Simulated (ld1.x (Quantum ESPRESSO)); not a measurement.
# A TM potential for thallium, from input to tests

Task: generate the file, and judge it by its errors in other configurations, its logarithmic derivatives, its ghosts and its cutoff.

The numbers are computed with ld1.x (Quantum ESPRESSO) 7.5 (LDA (PW92), scalar-relativistic, spin-unpolarised reference atom).

## 1. Settings

Typed settings, in words:

```
element                 : thallium (Tl, Z = 81)
type                    : norm-conserving Troullier–Martins (Kleinman–Bylander form)
frozen core             : [Xe] 4f14
valence charge          : 13
reference configuration : 5d10 6s2 6p1
partial waves           : 6s (bound): rc 1.80 bohr; 6p (bound): rc 2.85 bohr; 5d (bound): rc 1.55 bohr
local potential         : all-electron potential smoothed inside 2.60 bohr (lloc = -1)
core correction         : not asked for
```

The nodes and maxima of the atom's own shells, from an earlier all-electron run, set the scale for the radii.

All-electron outer shells of the reference configuration (LDA (PW92), scalar-relativistic, ld1.x):

| shell | level (eV) | outermost node (bohr) | outermost maximum (bohr) |
| --- | --- | --- | --- |
| 4f | -114.40 | – | 0.36 |
| 5p | -76.26 | 0.50 | 0.90 |
| 5d | -15.62 | 0.53 | 1.11 |
| 6s | -9.83 | 1.04 | 2.08 |
| 6p | -2.58 | 1.23 | 2.91 |

## 2. The generation run

The input, Tl.in:

```
 &input
   title='Tl', zed=81., rel=1, dft='PW', iswitch=3,
   config='[Xe] 4f14 5d10 6s2 6p1',
   nld=3, rlderiv=3.10, eminld=-3.0, emaxld=5.0, deld=0.02
 /
 &inputp
   pseudotype=2, tm=.true., lloc=-1, rcloc=2.60,
   nlcc=.false.,
   file_pseudopw='Tl.UPF', file_wfcaegen='ae.wfc', file_wfcncgen='nc.wfc', file_beta='beta', file_chi='chi'
 /
3
6S  1  0   2.00   0.00  1.80  1.80  0.0
6P  2  1   1.00   0.00  2.85  2.85  0.0
5D  3  2  10.00   0.00  1.55  1.55  0.0
 &test
   configts(1)='5d10 6s2 6p1'
 /
```

Started as:

```
$ ld1.x < Tl.in > Tl.out
```

What the program wrote to Tl.out (without the banner and most projector matrices):

```text
     Program LD1 v.7.5
     --------------------------- All-electron run ----------------------------

     Tl
     scalar relativistic calculation

     atomic number is 81.00
     dft =PW   lsd =0 sic =0 latt =0  beta=0.20 tr2=1.0E-14
     Exchange-correlation= PW
                           (   1   4   0   0   0   0   0)
     mesh =1281 r(mesh) = 100.03807 a.u. xmin = -7.00 dx = 0.01250
     1 Ry =  13.60569312 eV, c = 137.03599908

     n l     nl                  e(Ry)          e(Ha)          e(eV)
     1 0     1S 1( 2.00)     -6289.3469     -3144.6735    -85570.9239
     2 0     2S 1( 2.00)     -1119.8984      -559.9492    -15236.9946
     2 1     2P 1( 6.00)      -963.4360      -481.7180    -13108.2146
     3 0     3S 1( 2.00)      -267.2837      -133.6419     -3636.5802
     3 1     3P 1( 6.00)      -222.2664      -111.1332     -3024.0884
     4 0     4S 1( 2.00)       -59.6008       -29.8004      -810.9098
     4 1     4P 1( 6.00)       -44.8430       -22.4215      -610.1203
     3 2     3D 1(10.00)      -175.5915       -87.7957     -2389.0435
     5 0     5S 1( 2.00)        -9.6505        -4.8252      -131.3011
     5 1     5P 1( 6.00)        -5.6051        -2.8025       -76.2608
     4 2     4D 1(10.00)       -27.5543       -13.7772      -374.8960
     4 3     4F 1(14.00)        -8.4086        -4.2043      -114.4047
     5 2     5D 1(10.00)        -1.1483        -0.5742       -15.6236
     6 0     6S 1( 2.00)        -0.7225        -0.3612        -9.8296
     6 1     6P 1( 1.00)        -0.1893        -0.0947        -2.5758

     final scf error:  7.1E-16 reached in  26 iterations

     Etot =  -40469.940093 Ry,  -20234.970047 Ha, -550621.585612 eV

     Ekin =   45586.901633 Ry,   22793.450817 Ha,  620241.394050 eV
     Encl = -100962.006977 Ry,  -50481.003488 Ha,-1373658.084010 eV
     Eh   =   15639.919253 Ry,    7819.959626 Ha,  212791.941820 eV
     Exc  =    -734.754002 Ry,    -367.377001 Ha,   -9996.837471 eV

     normalization and overlap integrals

     s(1S/1S) =  1.000000  <r> =   0.0163  <r2> =    0.0004  r(max) =   0.0100
     s(2S/2S) =  1.000000  <r> =   0.0688  <r2> =    0.0056  r(max) =   0.0582
     s(2P/2P) =  1.000000  <r> =   0.0624  <r2> =    0.0048  r(max) =   0.0482
     s(3S/3S) =  1.000000  <r> =   0.1777  <r2> =    0.0361  r(max) =   0.1642
     s(3P/3P) =  1.000000  <r> =   0.1794  <r2> =    0.0373  r(max) =   0.1642
     s(4S/4S) =  1.000000  <r> =   0.3919  <r2> =    0.1733  r(max) =   0.3699
     s(4P/4P) =  1.000000  <r> =   0.4179  <r2> =    0.1985  r(max) =   0.3889
     s(3D/3D) =  1.000000  <r> =   0.1625  <r2> =    0.0309  r(max) =   0.1327
     s(5S/5S) =  1.000000  <r> =   0.8759  <r2> =    0.8603  r(max) =   0.8030
     s(5P/5P) =  1.000000  <r> =   1.0067  <r2> =    1.1452  r(max) =   0.8986
     s(4D/4D) =  1.000000  <r> =   0.4400  <r2> =    0.2236  r(max) =   0.3938
     s(4F/4F) =  1.000000  <r> =   0.4677  <r2> =    0.2630  r(max) =   0.3563
     s(5D/5D) =  1.000000  <r> =   1.3923  <r2> =    2.2841  r(max) =   1.1113
     s(6S/6S) =  1.000000  <r> =   2.4713  <r2> =    6.9762  r(max) =   2.0762
     s(6P/6P) =  1.000000  <r> =   3.7735  <r2> =   16.8132  r(max) =   2.9097

     ------------------------ End of All-electron run ------------------------

     --------------------- Generating NC pseudopotential ---------------------

      Generating local potential from pseudized AE potential:
      Matching radius rcloc =   2.6000

      Local pseudo, rcloc= 2.600 Estimated cut-off energy=     3.69 Ry

      Wfc   6S  rcut= 1.787  Using Troullier-Martins method

      Wfc   6P  rcut= 2.874  Using Troullier-Martins method

      Wfc   5D  rcut= 1.538  Using Troullier-Martins method

     ------------------- End of pseudopotential generation -------------------

     [... the all-electron block is printed once more ...]


     Computing logarithmic derivative in   3.11684
     Computing logarithmic derivative in   3.11684
     Computing the partial wave expansion
     R is outside the sphere for l=    0 j= 0.00
     R is outside the sphere for l=    1 j= 0.00
     R is outside the sphere for l=    2 j= 0.00

     ---------------------- Testing the pseudopotential ----------------------

     Tl
     scalar relativistic calculation

     atomic number is 81.00   valence charge is 13.00
     dft =PW   lsd =0 sic =0 latt =0  beta=0.20 tr2=1.0E-14
     mesh =1281 r(mesh) = 100.03807 xmin = -7.00 dx = 0.01250

     n l     nl             e AE (Ry)        e PS (Ry)    De AE-PS (Ry)
     3 2     5D   1(10.00)       -1.14831       -1.14832        0.00001
     1 0     6S   1( 2.00)       -0.72246       -0.72246        0.00000
     2 1     6P   1( 1.00)       -0.18932       -0.18932        0.00000

     eps = 4.1E-15  iter =  6

     Etot =  -40469.940093 Ry,  -20234.970047 Ha, -550621.585612 eV
     Etotps =  -100.307065 Ry,     -50.153533 Ha,   -1364.747146 eV

     Ekin =      63.717671 Ry,      31.858835 Ha,     866.923075 eV
     Encl =    -204.450759 Ry,    -102.225380 Ha,   -2781.694292 eV
     Ehrt =      91.190473 Ry,      45.595236 Ha,    1240.709588 eV
     Ecxc =     -12.894811 Ry,      -6.447405 Ha,    -175.442841 eV
     Epseu=     -37.869638 Ry,     -18.934819 Ha,    -515.242676 eV

     ---------------------- End of pseudopotential test ----------------------
```

Run time: 2.7 s. Hardware: 1 thread of Neoverse-N1, shared host. This counts the later configuration tests of the new file too.

Partial waves on a coarse radial grid (AE all-electron, PS pseudo):

| r (bohr) | 6s AE | 6s PS |
| --- | --- | --- |
| 0.143 | -0.1539 | 0.0292 |
| 0.285 | 0.2197 | 0.0588 |
| 0.428 | 0.0435 | 0.0896 |
| 0.570 | -0.2579 | 0.1223 |
| 0.713 | -0.3529 | 0.1588 |
| 0.855 | -0.2579 | 0.2013 |
| 0.998 | -0.0681 | 0.2543 |
| 1.140 | 0.1396 | 0.3210 |
| 1.283 | 0.3276 | 0.4044 |
| 1.425 | 0.4776 | 0.4986 |
| 1.568 | 0.5886 | 0.5910 |
| 1.710 | 0.6626 | 0.6626 |
| 1.853 | 0.7066 | 0.7066 |
| 1.995 | 0.7258 | 0.7258 |
| 2.138 | 0.7262 | 0.7262 |
| 2.280 | 0.7127 | 0.7127 |
| 2.423 | 0.6889 | 0.6889 |
| 2.565 | 0.6583 | 0.6583 |
| 2.708 | 0.6230 | 0.6230 |
| 2.850 | 0.5853 | 0.5853 |
| 2.992 | 0.5465 | 0.5465 |
| 3.135 | 0.5073 | 0.5073 |
| 3.278 | 0.4687 | 0.4687 |
| 3.420 | 0.4317 | 0.4317 |
| 3.563 | 0.3961 | 0.3961 |
| 3.705 | 0.3625 | 0.3625 |

[end of part 1 of 2]
